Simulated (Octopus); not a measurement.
# A workflow on InClF2 (SMILES [F][In]([F])[Cl]), part 4 of 4

Octopus 16.4. The steps go on from the part before.

## Step 5: Energy and gradient at PBE (scalar, in the pseudopotentials, hgh_lda potentials, box margin 4 angstrom, extra states 0, grid spacing 0.093982 angstrom, mix field default) (run 8)

Command:

```bash
$ OMP_NUM_THREADS=1 octopus > gs.log
```

What it wrote:

```text
Version                : 16.4
************************** Calculation Mode **************************
Input: [CalculationMode = gs]
Input: [SpinComponents = unpolarized]
******************************* Space ********************************
Octopus will run in 3 dimension(s).
Octopus will treat the system as periodic in 0 dimension(s).
Input: [AllElectronType = no]
Input: [PseudopotentialSet = hgh_lda]
Reading Coordinates from Coordinates block
****************************** Species *******************************
  Species 'F'
    type             : pseudopotential
    file format      : HGH
    valence charge   : 7.0
    atomic number    :   9
    form on file     : kleinman-bylander
    lmax             : 1
    llocal           : -1
    projectors per l : 3
    total projectors : 6
    application form : kleinman-bylander
    orbitals         :  4
    bound orbitals   :  4
  Species 'In'
    type             : pseudopotential
    file format      : HGH
    valence charge   : 3.0
    atomic number    :  49
    form on file     : kleinman-bylander
    lmax             : 2
    llocal           : -1
    projectors per l : 3
    total projectors : 9
    application form : kleinman-bylander
    orbitals         :  4
    bound orbitals   :  4
  Species 'Cl'
    type             : pseudopotential
    file format      : HGH
    valence charge   : 7.0
    atomic number    :  17
    form on file     : kleinman-bylander
    lmax             : 1
    llocal           : -1
    projectors per l : 3
    total projectors : 6
    application form : kleinman-bylander
    orbitals         :  4
    bound orbitals   :  4
***************************** Symmetries *****************************
Symmetry elements :
Symmetry group    : C1
Input: [CurvMethod = curv_affine]
Input: [DerivativesStencil = stencil_star]
Input: [SmearingFunction = semiconducting]
Input: [SymmetrizeDensity = no]
******************************* States *******************************
Total electronic charge  =       24.000
Number of states         =       12
States block-size        =        4
************************** Parallelization ***************************
Info: Octopus will run in *serial*
******************************** Grid ********************************
Simulation Box:
  Type = minimum
  Radius  [A] =   4.000
Main mesh:
  Spacing [A] = ( 0.094, 0.094, 0.094)    volume/point [A^3] =      0.00083
  # inner mesh =     674410
  # total mesh =     816955
  Grid Cutoff [eV] =  4257.301969    Grid Cutoff [Ry] =   312.905951
Input: [StatesPack = yes]
** Warning:
**   The XCFunctional that you selected does not match the one used
**   to generate the pseudopotentials.
Input: [StatesOrthogonalization = cholesky_serial]
**************************** Theory Level ****************************
Input: [TheoryLevel = kohn_sham]
Exchange-correlation:
  Exchange
    Perdew, Burke & Ernzerhof (GGA)
  Correlation
    Perdew, Burke & Ernzerhof (GGA)
****************************** Hartree *******************************
Input: [DressedOrbitals = no]
The chosen Poisson solver is 'interpolating scaling functions'
Input: [FilterPotentials = filter_TS]
Info: Pseudopotential for F
  Radii for localized parts:
    local part     =  0.5 A
    non-local part =  0.6 A
    orbitals       =  3.5 A
Info: Pseudopotential for In
  Radii for localized parts:
    local part     =  1.3 A
    non-local part =  3.0 A
    orbitals       =  6.9 A
Info: Pseudopotential for Cl
  Radii for localized parts:
    local part     =  0.9 A
    non-local part =  1.1 A
    orbitals       =  4.2 A
Input: [RelativisticCorrection = non_relativistic]
Input: [DFTULevel = dft_u_none]
Input: [MagneticConstrain = 0]
****************** Approximate memory requirements *******************
Mesh
  global  :       6.2 MiB
  local   :      24.9 MiB
  total   :      31.2 MiB
States
  real    :      74.8 MiB (par_kpoints + par_states + par_domains)
  complex :     149.6 MiB (par_kpoints + par_states + par_domains)
Info: Generating external potential
      done.
Input: [InteractionTiming = timing_exact]
Info: Octopus initialization completed.
Info: Starting calculation mode.
Info: Allocating ground state wave-functions
      Block       1 contains       4 states:       1 -       4
      Block       2 contains       4 states:       5 -       8
      Block       3 contains       4 states:       9 -      12
Info: Ground-state allocation done.
**************************** Eigensolver *****************************
Input: [Eigensolver = cg]
Input: [Preconditioner = pre_filter]
Input: [PreconditionerFilterFactor = 0.5000]
Input: [SubspaceDiagonalization = standard]
Input: [MixField = potential] (what to mix during SCF cycles)
Input: [MixingScheme = broyden]
Info: Mixing uses    4 steps and restarts after   20 steps.
Input: [LCAOStart = lcao_states]
Input: [LCAOScaleFactor = 1.000]
Input: [LCAOMaximumOrbitalRadius = 10.58 A]
Info: Double-precision storage for     4 extra orbitals will be allocated.
Info: Unnormalized total charge =     23.992545
Info: Renormalized total charge =     24.000000
Info: Setting up Hamiltonian.
Info: Performing initial LCAO calculation with     16 orbitals.
Info: Getting Hamiltonian matrix elements.
Eigenvalues [eV]
 #st  Spin   Eigenvalue      Occupation
   1   --   -31.608084       2.000000
   2   --   -31.490870       2.000000
   3   --   -21.887366       2.000000
   4   --   -14.262029       2.000000
   5   --   -13.537251       2.000000
   6   --   -12.927337       2.000000
   7   --   -12.919598       2.000000
   8   --   -12.798281       2.000000
   9   --   -12.774757       2.000000
  10   --   -10.824726       2.000000
  11   --    -9.483654       2.000000
  12   --    -9.465776       2.000000
Info: Ground-state restart information will be written to 'restart/gs'.
Info: SCF using real wavefunctions.
Info: Starting SCF iteration.
*********************** SCF CYCLE ITER #    1 ************************
 etot  = -1.94628338E+03 abs_ev   =  1.76E+00 rel_ev   =  4.51E-03
 ediff =        7.15E+01 abs_dens =  3.48E+00 rel_dens =  1.45E-01
Converged eigenvectors: 0
#  State  Eigenvalue [eV]  Occupation    Error
      1      -31.649172    2.000000   ( 2.8E-02)
      2      -31.522616    2.000000   ( 2.7E-02)
      3      -21.938317    2.000000   ( 2.8E-02)
      4      -14.428257    2.000000   ( 4.5E-02)
      5      -13.647029    2.000000   ( 4.4E-02)
      6      -12.981842    2.000000   ( 2.9E-02)
      7      -12.970865    2.000000   ( 2.8E-02)
      8      -12.830623    2.000000   ( 3.0E-02)
      9      -12.808306    2.000000   ( 3.0E-02)
     10      -11.019051    2.000000   ( 4.4E-02)
     11       -9.545144    2.000000   ( 4.6E-02)
     12       -9.516892    2.000000   ( 4.0E-02)
                                                                     ^
*********************** SCF CYCLE ITER #    2 ************************
 etot  = -1.83559241E+03 abs_ev   =  4.67E+01 rel_ev   =  1.36E-01
 ediff =        4.07E+00 abs_dens =  1.53E+00 rel_dens =  6.40E-02
Converged eigenvectors: 0
#  State  Eigenvalue [eV]  Occupation    Error
      1      -28.785807    2.000000   ( 2.8E-02)
      2      -28.614574    2.000000   ( 2.8E-02)
      3      -21.520040    2.000000   ( 9.5E-03)
      4      -12.528887    2.000000   ( 8.3E-02)
      5      -11.009707    2.000000   ( 3.9E-02)
      6      -10.791582    2.000000   ( 4.7E-02)
      7      -10.258789    2.000000   ( 3.9E-02)
      8       -9.969027    2.000000   ( 3.6E-02)
      9       -9.910983    2.000000   ( 3.5E-02)
     10       -9.892893    2.000000   ( 5.4E-02)
     11       -9.151255    2.000000   ( 1.1E-02)
     12       -9.067227    2.000000   ( 1.1E-02)
                                                                     ^
[eigenvalue tables of the cycles between left out]
*********************** SCF CYCLE ITER #    3 ************************
 etot  = -1.77235334E+03 abs_ev   =  1.86E+01 rel_ev   =  5.73E-02
 ediff =        2.32E+00 abs_dens =  9.54E-01 rel_dens =  3.98E-02
*********************** SCF CYCLE ITER #    4 ************************
 etot  = -1.80466702E+03 abs_ev   =  1.13E+01 rel_ev   =  3.37E-02
 ediff =        1.19E+00 abs_dens =  4.50E-01 rel_dens =  1.88E-02
*********************** SCF CYCLE ITER #    5 ************************
 etot  = -1.80275679E+03 abs_ev   =  3.26E+00 rel_ev   =  9.79E-03
 ediff =        7.02E-02 abs_dens =  7.91E-02 rel_dens =  3.29E-03
*********************** SCF CYCLE ITER #    6 ************************
 etot  = -1.78929828E+03 abs_ev   =  4.96E+00 rel_ev   =  1.51E-02
 ediff =        4.95E-01 abs_dens =  1.72E-01 rel_dens =  7.17E-03
*********************** SCF CYCLE ITER #    7 ************************
 etot  = -1.78765988E+03 abs_ev   =  7.47E-02 rel_ev   =  2.28E-04
 ediff =        6.02E-02 abs_dens =  4.70E-02 rel_dens =  1.96E-03
*********************** SCF CYCLE ITER #    8 ************************
 etot  = -1.79046576E+03 abs_ev   =  1.05E+00 rel_ev   =  3.20E-03
 ediff =        1.03E-01 abs_dens =  3.81E-02 rel_dens =  1.59E-03
*********************** SCF CYCLE ITER #    9 ************************
 etot  = -1.79288772E+03 abs_ev   =  6.51E-01 rel_ev   =  1.98E-03
 ediff =        8.90E-02 abs_dens =  3.92E-02 rel_dens =  1.63E-03
*********************** SCF CYCLE ITER #   10 ************************
 etot  = -1.79203835E+03 abs_ev   =  3.06E-01 rel_ev   =  9.29E-04
 ediff =        3.12E-02 abs_dens =  1.52E-02 rel_dens =  6.31E-04
*********************** SCF CYCLE ITER #   11 ************************
 etot  = -1.79139712E+03 abs_ev   =  1.78E-01 rel_ev   =  5.42E-04
 ediff =        2.36E-02 abs_dens =  1.15E-02 rel_dens =  4.81E-04
*********************** SCF CYCLE ITER #   12 ************************
 etot  = -1.79118814E+03 abs_ev   =  5.93E-02 rel_ev   =  1.80E-04
 ediff =        7.68E-03 abs_dens =  2.72E-03 rel_dens =  1.13E-04
*********************** SCF CYCLE ITER #   13 ************************
 etot  = -1.79119895E+03 abs_ev   =  2.00E-02 rel_ev   =  6.07E-05
 ediff =        3.97E-04 abs_dens =  5.53E-04 rel_dens =  2.30E-05
*********************** SCF CYCLE ITER #   14 ************************
 etot  = -1.79132374E+03 abs_ev   =  4.60E-02 rel_ev   =  1.40E-04
 ediff =        4.59E-03 abs_dens =  1.81E-03 rel_dens =  7.56E-05
*********************** SCF CYCLE ITER #   15 ************************
 etot  = -1.79129933E+03 abs_ev   =  9.19E-03 rel_ev   =  2.79E-05
 ediff =        8.97E-04 abs_dens =  3.86E-04 rel_dens =  1.61E-05
*********************** SCF CYCLE ITER #   16 ************************
 etot  = -1.79121470E+03 abs_ev   =  2.68E-02 rel_ev   =  8.14E-05
 ediff =        3.11E-03 abs_dens =  1.40E-03 rel_dens =  5.83E-05
*********************** SCF CYCLE ITER #   17 ************************
 etot  = -1.79125408E+03 abs_ev   =  1.46E-02 rel_ev   =  4.43E-05
 ediff =        1.45E-03 abs_dens =  5.89E-04 rel_dens =  2.45E-05
*********************** SCF CYCLE ITER #   18 ************************
 etot  = -1.79125726E+03 abs_ev   =  1.08E-03 rel_ev   =  3.29E-06
 ediff =        1.17E-04 abs_dens =  8.17E-05 rel_dens =  3.41E-06
*********************** SCF CYCLE ITER #   19 ************************
 etot  = -1.79125937E+03 abs_ev   =  4.27E-04 rel_ev   =  1.30E-06
 ediff =        7.76E-05 abs_dens =  6.27E-05 rel_dens =  2.61E-06
*********************** SCF CYCLE ITER #   20 ************************
 etot  = -1.79126126E+03 abs_ev   =  4.18E-04 rel_ev   =  1.27E-06
 ediff =        6.96E-05 abs_dens =  3.73E-05 rel_dens =  1.55E-06
*********************** SCF CYCLE ITER #   21 ************************
 etot  = -1.79126085E+03 abs_ev   =  2.38E-04 rel_ev   =  7.23E-07
 ediff =        1.51E-05 abs_dens =  7.96E-06 rel_dens =  3.32E-07
Converged eigenvectors: 0
#  State  Eigenvalue [eV]  Occupation    Error
      1      -28.018738    2.000000   ( 3.7E-06)
      2      -27.836925    2.000000   ( 8.0E-07)
      3      -21.044338    2.000000   ( 1.7E-06)
      4      -12.191325    2.000000   ( 7.9E-07)
      5      -10.420377    2.000000   ( 1.1E-06)
      6      -10.368083    2.000000   ( 1.4E-06)
      7       -9.599359    2.000000   ( 1.1E-06)
      8       -9.238417    2.000000   ( 7.0E-07)
      9       -9.188097    2.000000   ( 4.0E-07)
     10       -9.137401    2.000000   ( 1.0E-06)
     11       -8.745197    2.000000   ( 1.3E-07)
     12       -8.613430    2.000000   ( 7.1E-07)
                                                                     ^
*********************** SCF CYCLE ITER #   22 ************************
 etot  = -1.79126093E+03 abs_ev   =  1.63E-05 rel_ev   =  4.97E-08
 ediff =        2.67E-06 abs_dens =  1.72E-06 rel_dens =  7.16E-08
Converged eigenvectors: 0
#  State  Eigenvalue [eV]  Occupation    Error
      1      -28.018741    2.000000   ( 8.5E-07)
      2      -27.836928    2.000000   ( 3.0E-07)
      3      -21.044333    2.000000   ( 8.0E-07)
      4      -12.191325    2.000000   ( 4.0E-07)
      5      -10.420380    2.000000   ( 3.9E-07)
      6      -10.368082    2.000000   ( 1.7E-07)
      7       -9.599362    2.000000   ( 1.6E-07)
      8       -9.238420    2.000000   ( 4.8E-07)
      9       -9.188100    2.000000   ( 2.7E-07)
     10       -9.137404    2.000000   ( 5.3E-07)
     11       -8.745193    2.000000   ( 7.7E-08)
     12       -8.613426    2.000000   ( 4.6E-07)
                                                                     ^
Info: SCF converged in   22 iterations
** Warning:
**   Some of the states are not fully converged!
Info: Number of matrix-vector products:       5085
Octopus emitted 2 warnings.
```

It took 3.7 min on 1 thread of Arm Neoverse V1, shared host; peak memory 0.65 GiB.

## Step 6: All runs side by side

```
run                                                                                                                                                level  grid spacing  sweep point  energy (Eh)  dipole moment (D)  HOMO energy (eV)  wall time
  4     PBE (scalar, in the pseudopotentials, hgh_lda potentials, box margin 4 angstrom, extra states 0, grid spacing 0.156 angstrom, mix field default)         0.156            4   -66.200206               1.41             -7.32       35 s
  5     PBE (scalar, in the pseudopotentials, hgh_lda potentials, box margin 4 angstrom, extra states 0, grid spacing 0.138 angstrom, mix field default)         0.138            5   -66.122064               1.36             -8.32       61 s
  6      PBE (scalar, in the pseudopotentials, hgh_lda potentials, box margin 4 angstrom, extra states 0, grid spacing 0.12 angstrom, mix field default)          0.12            6   -65.889180               1.57             -8.64       80 s
  7     PBE (scalar, in the pseudopotentials, hgh_lda potentials, box margin 4 angstrom, extra states 0, grid spacing 0.106 angstrom, mix field default)         0.106            7   -65.854312               1.49             -8.62    2.1 min
  8  PBE (scalar, in the pseudopotentials, hgh_lda potentials, box margin 4 angstrom, extra states 0, grid spacing 0.093982 angstrom, mix field default)      0.093982            8   -65.827624               1.48             -8.61    3.7 min
```

Convergence of the dipole moment of singlet InClF2 with the grid spacing, against the last point:

| grid spacing | from the last (D) | wall time |
| --- | --- | --- |
| 0.156 Å | -0.0674 | 35 s |
| 0.138 Å | -0.1217 | 61 s |
| 0.12 Å | +0.0921 | 80 s |
| 0.106 Å | +0.0059 | 2.1 min |
| 0.093982 Å | +0.0000 | 3.7 min |

Convergence of the HOMO energy of singlet InClF2 with the grid spacing, against the last point:

```csv
grid spacing,from the last (eV),wall time
0.156 Å,+1.2928,35 s
0.138 Å,+0.2899,61 s
0.12 Å,-0.0241,80 s
0.106 Å,-0.0023,2.1 min
0.093982 Å,+0.0000,3.7 min
```

## Step 7: What came out

What follows sums up all 4 parts.

```
                            quantity         value
            run 8, PBE: total energy  -65.82762 Eh
           run 8, PBE: dipole moment        1.48 D
             run 8, PBE: HOMO energy      -8.61 eV
run 8, PBE: largest force on an atom    1.601 eV/Å
```

For the dipole moment of singlet InClF2 to stay within 0.05 D of the last point, 0.106 Å is the first point of the series from which all later ones do (2.1 min against 3.7 min). For the dipole moment of singlet InClF2 to stay within 0.01 D of the last point, 0.106 Å is the first point of the series from which all later ones do (2.1 min against 3.7 min). For the HOMO energy of singlet InClF2 to stay within 0.1 eV of the last point, 0.12 Å is the first point of the series from which all later ones do (80 s against 3.7 min). For the HOMO energy of singlet InClF2 to stay within 0.02 eV of the last point, 0.106 Å is the first point of the series from which all later ones do (2.1 min against 3.7 min). Over the runs the total energy spans 10.138 eV. All runs together took 8.8 min, the longest 3.7 min.
